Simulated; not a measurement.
# Y2Sn2O: a trial structure relaxed, part 2 of 2

Aim: relax a trial structure of Y2Sn2O and see where it ends.

DFT PBE, scalar-relativistic, plane waves, PAW. The steps go on from the part before.

### 4 Relaxation on the finer mesh

The end of the coarse run is made exact in the group found at a tolerance of 0.06 Å and reduced to its primitive cell.

input.yaml

```yaml
crystal:
  lattice:
    - [5.456846773, 0.0, 0.0]
    - [0.0, 5.456846773, 0.0]
    - [0.0, 0.0, 5.5084355973]
  atoms:
    - { symbol: "Y", position: [0.0, 0.5, 0.5] }
    - { symbol: "Y", position: [0.5, 0.0, 0.5] }
    - { symbol: Sn, position: [0.5, 0.5, 0.2416932076] }
    - { symbol: Sn, position: [0.5, 0.5, 0.7583067924] }
    - { symbol: O, position: [0.0, 0.0, 0.0] }
basis:
  ecutwfc: 420
kpoints:
  mp_grid: { grid: [8, 8, 8] }
hamiltonian:
  xc: pbe
scf:
  occupations: { method: gaussian, width: 0.1 }
output:
  forces: true
  stress: true
  eigenvalues: true
relax:
  adjacent_minimum: "off"
  f_tol: 0.01
  max_steps: 80
  cell: { stress_tol: 0.05 }
```

The run is started by

```sh
> dft run input.yaml --threads 1 --pin off --max-ram 2048MiB --backend cpu --events-out ev --progress --plain --runs-dir out
```

Log:

```text
Warning: RAYON_NUM_THREADS=1 ignored (pool sized by the plan → 1); use --threads N
Engine: dft, aarch64-unknown-linux-gnu
Pseudopotentials: kind: paw
Pseudopotential: Y, paw, valence charge 11, recommended cutoff 420 eV (normal), Y.paw
Pseudopotential: Sn, paw, valence charge 14, recommended cutoff 420 eV (normal), Sn.paw
Pseudopotential: O, paw, valence charge 6, recommended cutoff 420 eV (normal), O.paw
Functional definition: PBE
  parameter kappa = 0.804
  parameter beta = 0.06672455060314922
  exchange = pbe_x(kappa = kappa, mu = beta*pi^2/3)
  correlation = pbe_c(beta = beta)
Crystal: 5 atoms, lattice volume = 164.026 Å³
Basis set: ecut = 420 eV, 3207 PW (Γ), exchange–correlation on 80×80×80 points (8 copies of the dense FFT grid, shifted against one another)
Bands: 34, of which v1, the nominal top of the filled ones, is band 28 counted from 1 (27 counted from 0)
Symmetry: 16 space group operations
Space group: P4/mmm (ITA 123), of the structure as read, at distance tolerance 5.5e-5 Å
k-points: 75 of 512
Non-local potential: Y, projectors of the file, l = 0: 3, l = 1: 2, l = 2: 2, l = 3: 1
Non-local potential: Sn, projectors of the file, l = 0: 2, l = 1: 2, l = 2: 2, l = 3: 2
Non-local potential: O, projectors of the file, l = 0: 2, l = 1: 2, l = 2: 1
PAW form: soft (Blöchl's): semilocal exchange-correlation on the pseudo side does not see the compensation charge
PAW one-centre angular grid: Y, 590 points (default); XC on 64 Gauss nodes
PAW one-centre angular grid: Sn, 590 points (default); XC on 64 Gauss nodes
PAW one-centre angular grid: O, 110 points (default); XC on 64 Gauss nodes
Initial density: superposition of atomic densities (neutral atoms: chi_scale 0, normalization atom), corrected by the library's trained network
Initial wavefunctions: pseudopotential atomic-orbital guess
Functional: x = pbe(κ = 0.804, μ = 0.2195149727645171), c = pbe(β = 0.06672455060314922)
SCF iter   1: F=—  HF=-20309.038249 eV  |F-HF|=—  |Δ(HF+E_count)|=         —  Δρ=1.14e-2  dr2=3.56e-1  ethr=1.77e-3  ⟨swp⟩=6.2  Hψ=10089  notcnv=0
preconditioner: auto → LDOS  [metal: Δε(μ)=0.010 eV  Ē_g=3.897 eV  σ=0.100 eV  W_gap=0.06  n_scr=26 (ndim 8)  ℏωp=12.3 eV  f_vac=0.027  D(μ)=3.31/eV (n_scr^D=18)  β→1.0]
SCF iter   2: F=—  HF=-20309.014785 eV  |F-HF|=—  |Δ(HF+E_count)|=   2.35e-2  Δρ=6.40e-3  dr2=1.02e-1  ethr=6.37e-4  ⟨swp⟩=2.0  Hψ=3440  notcnv=0  defer=38
SCF iter   3: F=—  HF=-20309.010183 eV  |F-HF|=—  |Δ(HF+E_count)|=   4.60e-3  Δρ=1.56e-3  dr2=6.99e-3  ethr=1.83e-4  ⟨swp⟩=2.0  Hψ=2652  notcnv=0  defer=39
SCF iter   4: F=—  HF=-20309.009750 eV  |F-HF|=—  |Δ(HF+E_count)|=   4.33e-4  Δρ=1.76e-4  dr2=1.20e-4  ethr=1.25e-5  ⟨swp⟩=1.7  Hψ=2594  notcnv=0  defer=38
SCF iter   5: F=—  HF=-20309.009750 eV  |F-HF|=—  |Δ(HF+E_count)|=   1.99e-7  Δρ=9.47e-5  dr2=1.73e-5  ethr=2.13e-7  ⟨swp⟩=2.0  Hψ=4000  notcnv=0  defer=38
SCF iter   6: F=—  HF=-20309.009717 eV  |F-HF|=—  |Δ(HF+E_count)|=   3.30e-5  Δρ=2.89e-5  dr2=2.26e-6  ethr=3.09e-8  ⟨swp⟩=2.0  Hψ=4014  notcnv=0  defer=5
SCF iter   7: F=—  HF=-20309.009717 eV  |F-HF|=—  |Δ(HF+E_count)|=   4.11e-7  Δρ=8.05e-6  dr2=1.98e-7  ethr=4.03e-9  ⟨swp⟩=2.0  Hψ=3001  notcnv=0  defer=5
SCF iter   8: F=-20309.009717 eV  HF=-20309.009717 eV  |F-HF|=3.13e-8  |Δ(HF+E_count)|=  9.09e-11  Δρ=3.35e-6  dr2=3.92e-8  ethr=1.79e-10  ⟨swp⟩=8.0  Hψ=9037  notcnv=0
SCF 1 converged in 8 iterations: F = -20309.009717 eV  dr2 = 3.92e-8
relax step   1: F+E_penalty+E_count = -20309.00971713 eV  Δ(F+E_penalty+E_count) = +0.000e0 eV  max|allowed force component| = 9.719e-2 eV/Å  Δτ_max = 0.0000 Å  P = -0.206 GPa  Ω = 164.026 Å³  (8 SCF iters, dr2 threshold 1.00e-7 eV, accepted)
Crystal: 5 atoms, lattice volume = 163.220 Å³
Basis set: ecut = 420 eV, 3183 PW (Γ), exchange–correlation on 80×80×80 points (8 copies of the dense FFT grid, shifted against one another)
Initial density: handed on by an earlier stage of this run
Initial wavefunctions: those handed on with the density
iter 1 solved again at ethr=5.55e-6 eV; its pass at ethr=3.10e-3 eV (dr2=3.11e-3 eV) is discarded
SCF iter   1: F=—  HF=-20309.013768 eV  |F-HF|=—  |Δ(HF+E_count)|=         —  Δρ=1.16e-3  dr2=3.57e-3  ethr=5.55e-6  ⟨swp⟩=2.2  Hψ=15424  notcnv=0
preconditioner: auto → LDOS  [metal: Δε(μ)=0.017 eV  Ē_g=3.920 eV  σ=0.100 eV  W_gap=0.10  n_scr=26 (ndim 8)  ℏωp=12.3 eV  f_vac=0.022  D(μ)=4.04/eV (n_scr^D=26)  β→1.0]
SCF iter   2: F=—  HF=-20309.013555 eV  |F-HF|=—  |Δ(HF+E_count)|=   2.13e-4  Δρ=5.24e-4  dr2=4.44e-4  ethr=5.55e-6  ⟨swp⟩=2.0  Hψ=3016  notcnv=0
SCF iter   3: F=—  HF=-20309.013547 eV  |F-HF|=—  |Δ(HF+E_count)|=   7.70e-6  Δρ=2.27e-4  dr2=1.11e-4  ethr=7.93e-7  ⟨swp⟩=2.0  Hψ=3266  notcnv=0
SCF iter   4: F=—  HF=-20309.013543 eV  |F-HF|=—  |Δ(HF+E_count)|=   4.18e-6  Δρ=5.82e-5  dr2=8.34e-6  ethr=1.97e-7  ⟨swp⟩=1.2  Hψ=2564  notcnv=0
SCF iter   5: F=-20309.013542 eV  HF=-20309.013543 eV  |F-HF|=1.64e-7  |Δ(HF+E_count)|=   5.51e-7  Δρ=9.92e-6  dr2=2.80e-7  ethr=8.93e-10  ⟨swp⟩=5.7  Hψ=11548  notcnv=0
SCF 2 converged in 5 iterations: F = -20309.013542 eV  dr2 = 2.80e-7
relax step   2: F+E_penalty+E_count = -20309.01354236 eV  Δ(F+E_penalty+E_count) = -3.825e-3 eV  max|allowed force component| = 1.440e-1 eV/Å  Δτ_max = 0.0119 Å  P = +0.109 GPa  Ω = 163.220 Å³  energy of the carried Pulay correction = +4.471e-4 eV  (5 SCF iters, dr2 threshold 5.00e-7 eV, accepted)
Crystal: 5 atoms, lattice volume = 163.508 Å³
Basis set: ecut = 420 eV, 3191 PW (Γ), exchange–correlation on 80×80×80 points (8 copies of the dense FFT grid, shifted against one another)
iter 1 solved again at ethr=4.93e-7 eV; its pass at ethr=3.10e-3 eV (dr2=2.76e-4 eV) is discarded
SCF iter   1: F=—  HF=-20309.014428 eV  |F-HF|=—  |Δ(HF+E_count)|=         —  Δρ=3.38e-4  dr2=2.96e-4  ethr=4.93e-7  ⟨swp⟩=3.0  Hψ=13774  notcnv=0
preconditioner: auto → LDOS  [metal: Δε(μ)=0.005 eV  Ē_g=3.902 eV  σ=0.100 eV  W_gap=0.03  n_scr=26 (ndim 8)  ℏωp=12.3 eV  f_vac=0.025  D(μ)=4.05/eV (n_scr^D=26)  β→1.0]
SCF iter   2: F=—  HF=-20309.014388 eV  |F-HF|=—  |Δ(HF+E_count)|=   4.01e-5  Δρ=1.73e-4  dr2=6.84e-5  ethr=4.93e-7  ⟨swp⟩=2.0  Hψ=4045  notcnv=0
SCF iter   3: F=—  HF=-20309.014379 eV  |F-HF|=—  |Δ(HF+E_count)|=   8.93e-6  Δρ=5.80e-5  dr2=1.01e-5  ethr=1.22e-7  ⟨swp⟩=2.0  Hψ=4025  notcnv=0
SCF iter   4: F=-20309.014377 eV  HF=-20309.014377 eV  |F-HF|=1.80e-7  |Δ(HF+E_count)|=   2.12e-6  Δρ=1.42e-5  dr2=4.33e-7  ethr=8.93e-10  ⟨swp⟩=5.7  Hψ=13054  notcnv=0
SCF 3 converged in 4 iterations: F = -20309.014377 eV  dr2 = 4.33e-7
relax step   3: F+E_penalty+E_count = -20309.01437706 eV  Δ(F+E_penalty+E_count) = -8.347e-4 eV  max|allowed force component| = 2.510e-2 eV/Å  Δτ_max = 0.0063 Å  P = -0.014 GPa  Ω = 163.508 Å³  energy of the carried Pulay correction = +2.868e-4 eV  (4 SCF iters, dr2 threshold 5.00e-7 eV, accepted)
Crystal: 5 atoms, lattice volume = 163.467 Å³
iter 1 solved again at ethr=1.12e-7 eV; its pass at ethr=3.10e-3 eV (dr2=6.30e-5 eV) is discarded
SCF iter   1: F=—  HF=-20309.014454 eV  |F-HF|=—  |Δ(HF+E_count)|=         —  Δρ=1.39e-4  dr2=6.51e-5  ethr=1.12e-7  ⟨swp⟩=1.6  Hψ=10904  notcnv=0
preconditioner: auto → LDOS  [metal: Δε(μ)=0.008 eV  Ē_g=3.901 eV  σ=0.100 eV  W_gap=0.04  n_scr=26 (ndim 8)  ℏωp=12.3 eV  f_vac=0.024  D(μ)=4.08/eV (n_scr^D=26)  β→1.0]
SCF iter   2: F=—  HF=-20309.014427 eV  |F-HF|=—  |Δ(HF+E_count)|=   2.64e-5  Δρ=7.19e-5  dr2=9.93e-6  ethr=1.12e-7  ⟨swp⟩=2.3  Hψ=3310  notcnv=0
SCF iter   3: F=—  HF=-20309.014423 eV  |F-HF|=—  |Δ(HF+E_count)|=   3.76e-6  Δρ=1.69e-5  dr2=8.59e-7  ethr=1.77e-8  ⟨swp⟩=2.0  Hψ=3970  notcnv=0
SCF iter   4: F=-20309.014423 eV  HF=-20309.014423 eV  |F-HF|=2.01e-8  |Δ(HF+E_count)|=   7.92e-8  Δρ=3.60e-6  dr2=3.01e-8  ethr=7.03e-11  ⟨swp⟩=4.1  Hψ=10985  notcnv=0
SCF 4 converged in 4 iterations: F = -20309.014423 eV  dr2 = 3.01e-8
relax step   4: F+E_penalty+E_count = -20309.01442327 eV  Δ(F+E_penalty+E_count) = -4.621e-5 eV  max|allowed force component| = 1.285e-4 eV/Å  Δτ_max = 0.0008 Å  P = +0.001 GPa  Ω = 163.467 Å³  energy of the carried Pulay correction = +3.099e-4 eV  (4 SCF iters, dr2 threshold 3.94e-8 eV, accepted)
Initial wavefunctions: pseudopotential atomic-orbital guess (no wavefunctions were taken with the density)
iter 1 solved again at ethr=2.74e-7 eV; its pass at ethr=3.10e-3 eV (dr2=1.53e-4 eV) is discarded
SCF iter   1: F=—  HF=-20309.014231 eV  |F-HF|=—  |Δ(HF+E_count)|=         —  Δρ=2.94e-5  dr2=1.39e-7  ethr=2.74e-7  ⟨swp⟩=3.8  Hψ=17851  notcnv=0
eigensolver tolerance schedule: the retry pair's looser diagonalisation over-reported the residual by 1102.08 of it (diagonalisation noise at 0.11 of the residual, at the tolerance the schedule requests for it); recorded, not acted on — ethr = c·dr2/N_el stays at c = 1.0e-1
preconditioner: auto → LDOS  [metal: Δε(μ)=0.007 eV  Ē_g=3.902 eV  σ=0.100 eV  W_gap=0.04  n_scr=26 (ndim 8)  ℏωp=12.3 eV  f_vac=0.024  D(μ)=4.07/eV (n_scr^D=26)  β→1.0]
SCF iter   2: F=—  HF=-20309.014226 eV  |F-HF|=—  |Δ(HF+E_count)|=   4.76e-6  Δρ=2.89e-6  dr2=7.18e-9  ethr=2.48e-10  ⟨swp⟩=2.9  Hψ=5012  notcnv=0
SCF iter   3: F=—  HF=-20309.014226 eV  |F-HF|=—  |Δ(HF+E_count)|=   1.60e-9  Δρ=1.30e-6  dr2=3.52e-9  ethr=1.28e-11  ⟨swp⟩=2.2  Hψ=4086  notcnv=0
SCF iter   4: F=—  HF=-20309.014226 eV  |F-HF|=—  |Δ(HF+E_count)|=   1.08e-9  Δρ=2.37e-7  dr2=1.37e-10  ethr=6.29e-12  ⟨swp⟩=2.0  Hψ=3966  notcnv=0
SCF iter   5: F=-20309.014226 eV  HF=-20309.014226 eV  |F-HF|=0.00e0  |Δ(HF+E_count)|=  9.09e-11  Δρ=8.46e-8  dr2=1.11e-11  ethr=1.00e-12  ⟨swp⟩=6.5  Hψ=10287  notcnv=0
SCF 5 converged in 5 iterations: F = -20309.014226 eV  dr2 = 1.11e-11
relax step   5: F+E_penalty+E_count = -20309.01422641 eV  Δ(F+E_penalty+E_count) = +1.969e-4 eV  max|allowed force component| = 3.079e-4 eV/Å  Δτ_max = 0.0000 Å  P = +0.000 GPa  Ω = 163.467 Å³  stress off target by 1.48e-2 GPa  SCF on the basis re-selected at this cell (its energy is not comparable with the rows above)  (5 SCF iters)
basis re-selected at this cell: Δ(F+E_penalty+E_count) = +1.969e-4 eV, ΔP = -0.001 GPa vs the last step (what re-selecting the basis moved, of the pressure what is left beyond the Pulay correction that the steps carried, after the strain that the cell walked since its last selection, with what the two solves' SCF thresholds leave and, on support functions, any second-order correction that the steps lacked; it is no measure of the basis error at this ecutwfc). This SCF's stress stands 1.48e-2 GPa from its target on what of the cell is left free (relax.cell.stress_tol is 5.00e-2 GPa) and its largest allowed force component is 3.08e-4 eV/Å (relax.f_tol is 1.00e-2 eV/Å): within both
SCF converged after 5 iterations
Free energy (F): -20309.014226 eV
Harris-Foulkes:  -20309.014226 eV  (|F-HF|=0.00e0)
Internal energy: -20308.993868 eV  (E = F + TS)
E sigma→0 (E₀):  -20309.004047 eV
Entropy (-TS):   -0.020358 eV (-4.072 meV/atom)
Fermi energy:    6.489416 eV
--- Per-component energies (eV) ---
  E_band       = -592.335549
  E_kinetic    = 1150.452515
  E_local      = -4597.340546  (includes V_loc(G=0)·N_el)
  E_nonlocal   = 83.799751
  E_hartree    = 2151.696640
  E_xc         = -1181.896705
  E_vxc        = -679.484156  (∫ρ·V_xc dr)
  E_paw        = -14081.138057  (= ΣΔE_a)
  E_vpaw       = -853.158684  (= ΣTr[D̂ρ^β])
  E_aug_tail   = 0.002248  (compensation charges beyond the density's cutoff)
  E_ewald      = -3834.569714
  E_smearing   = -0.020358  (= −TS)
  E_closure    = 0.000000  (closes the sum)
  Σ components = -20309.014226   (vs F -20309.014226, Δ=0.00e0)
--- Forces (eV/Å), atoms counted from 1 ---
  atom   1  Y      0.00000000     0.00000000     0.00000000
  atom   2  Y      0.00000000     0.00000000     0.00000000
  atom   3  Sn     0.00000000     0.00000000    -0.00030795
  atom   4  Sn     0.00000000     0.00000000     0.00030795
  atom   5  O     -0.00000000    -0.00000000     0.00000000
  max |Σ_I F_I| component: 7.69e-30 eV/Å
--- Stress (GPa, compression-positive) ---
        0.007446       0.000000       0.000000
        0.000000       0.007446       0.000000
        0.000000       0.000000      -0.014785
  P = ⅓ Tr σ = 0.0000 GPa (0.000 kbar)
--- Band table (eV; the first three rows and the last of 75) ---
  k-point 0: bands = ["-37.0624", "-37.0463", "-17.1570", "-17.1570", "-17.0632", "-17.0419", "-16.9223", "-16.9223", "-15.1240", "-14.7059", "-14.7059", "-14.5178", "-14.4781", "-14.4518", "-14.4339", "-14.3984", "-14.3984", "-14.2131", "-8.6498", "-2.8360", "2.6175", "2.6525", "4.8312", "4.8312", "5.5538", "5.6137", "5.8888", "5.8888", "6.2074", "6.2526", "6.2526", "7.8429", "8.1985", "8.8548"]
  k-point 1: bands = ["-37.0624", "-37.0463", "-17.1569", "-17.1569", "-17.0636", "-17.0422", "-16.9221", "-16.9221", "-15.0916", "-14.6961", "-14.6961", "-14.5154", "-14.4765", "-14.4542", "-14.4356", "-14.4091", "-14.4091", "-14.2472", "-8.6491", "-2.7605", "1.3745", "4.0207", "4.8048", "4.8048", "5.2127", "5.9364", "5.9364", "6.0296", "6.2124", "6.2458", "6.2458", "7.9413", "8.2793", "8.8691"]
  k-point 2: bands = ["-37.0624", "-37.0463", "-17.1568", "-17.1568", "-17.0645", "-17.0428", "-16.9216", "-16.9216", "-14.9999", "-14.6687", "-14.6687", "-14.5086", "-14.4718", "-14.4607", "-14.4403", "-14.4387", "-14.4387", "-14.3433", "-8.6476", "-2.5374", "0.2891", "4.7474", "4.7474", "4.8141", "5.5862", "6.0473", "6.0473", "6.2244", "6.2300", "6.2300", "6.4919", "8.2191", "8.5222", "8.9023"]
  k-point 74: bands = ["-37.0542", "-37.0542", "-17.2107", "-17.0649", "-17.0454", "-17.0454", "-17.0223", "-16.8629", "-14.7721", "-14.6047", "-14.6047", "-14.5839", "-14.5475", "-14.5475", "-14.5020", "-14.4596", "-14.4470", "-14.4377", "-8.6436", "-1.1801", "-0.9115", "3.8250", "3.8250", "4.9937", "4.9937", "5.1813", "6.9149", "6.9149", "7.2160", "7.2471", "7.7195", "7.7195", "8.5679", "8.5679"]
--- Relaxed structure (4 steps of the walk, 4 accepted, 1 SCFs on fresh bases) ---
  F+E_penalty+E_count = -20309.01422641 eV   max|allowed force component| = 3.079e-4 eV/Å   (the final SCF, on the basis selected at the relaxed cell)
  cell:  # Å, volume = 163.4666 Å³
    - [5.471892335507409, -1.1999366839681193e-35, 0.0]
    - [-1.1999366839681193e-35, 5.471892335507409, 0.0]
    - [0.0, 0.0, 5.459515077501842]
  atoms:
    - { symbol: Y, position: [-2.7821460398811185e-35, 0.5, 0.5] }
    - { symbol: Y, position: [0.5, 4.847730928013867e-36, 0.5] }
    - { symbol: Sn, position: [0.5, 0.5, 0.24286217562991397] }
    - { symbol: Sn, position: [0.5, 0.5, 0.757137824370086] }
    - { symbol: O, position: [-1.3345477535207743e-35, -1.154631966501703e-37, -6.298425189275499e-20] }
```

It took 96 s on 1 thread of Arm Neoverse V2, shared host; peak memory 0.61 GiB.

Relaxation path:

```csv
step,energy from step 1 (eV/cell),largest force component (eV/Å),pressure (GPa),volume (Å³)
1,0.0000,0.0972,-0.21,164.03
2,-0.0038,0.1440,0.11,163.22
3,-0.0047,0.0251,-0.01,163.51
4,-0.0047,0.0001,0.00,163.47
5,-0.0045,0.0003,0.00,163.47
```

Step 1 is the start. Step 5 repeats the geometry before it on a plane-wave basis chosen anew for that cell, so its energy need not be comparable with the rows above.

|  | before | after | change |
| --- | --- | --- | --- |
| a (Å) | 5.457 | 5.472 | +0.3 % |
| b (Å) | 5.457 | 5.472 | +0.3 % |
| c (Å) | 5.508 | 5.460 | -0.9 % |
| volume (Å³/atom) | 32.81 | 32.69 | -0.3 % |
| shortest distance (Å) | 2.663 | 2.652 | -0.4 % |
| space group (0.01 Å) | P4/mmm | P4/mmm | same |

The run keeps the 16 symmetry operations of the start, so it could not have lowered the symmetry.

### 5 Outcome

This closing draws on all 2 parts. Changes of volume or cell count from the first structure of part 1.

| quantity | value |
| --- | --- |
| symmetry at the end (tolerance 0.05 Å) | space group P4/mmm (No. 123) |
| conventional cell | a = 5.472 Å, b = 5.472 Å, c = 5.460 Å, α = 90.00°, β = 90.00°, γ = 90.00° |
| volume | 32.69 Å³/atom |
| energy over the elements (uncorrected; H, N, O, F and Cl as molecules), grey Sn | +0.35 eV/atom |
| gap on the mesh | none (metal) |

In words: The space group P4/mmm (No. 123) is kept, and the volume per atom grows by 32.4 % from the first guess. With a positive formation energy it can't be a ground state. No finished test with a distortion of lower symmetry is shown, so the end may be a saddle point.
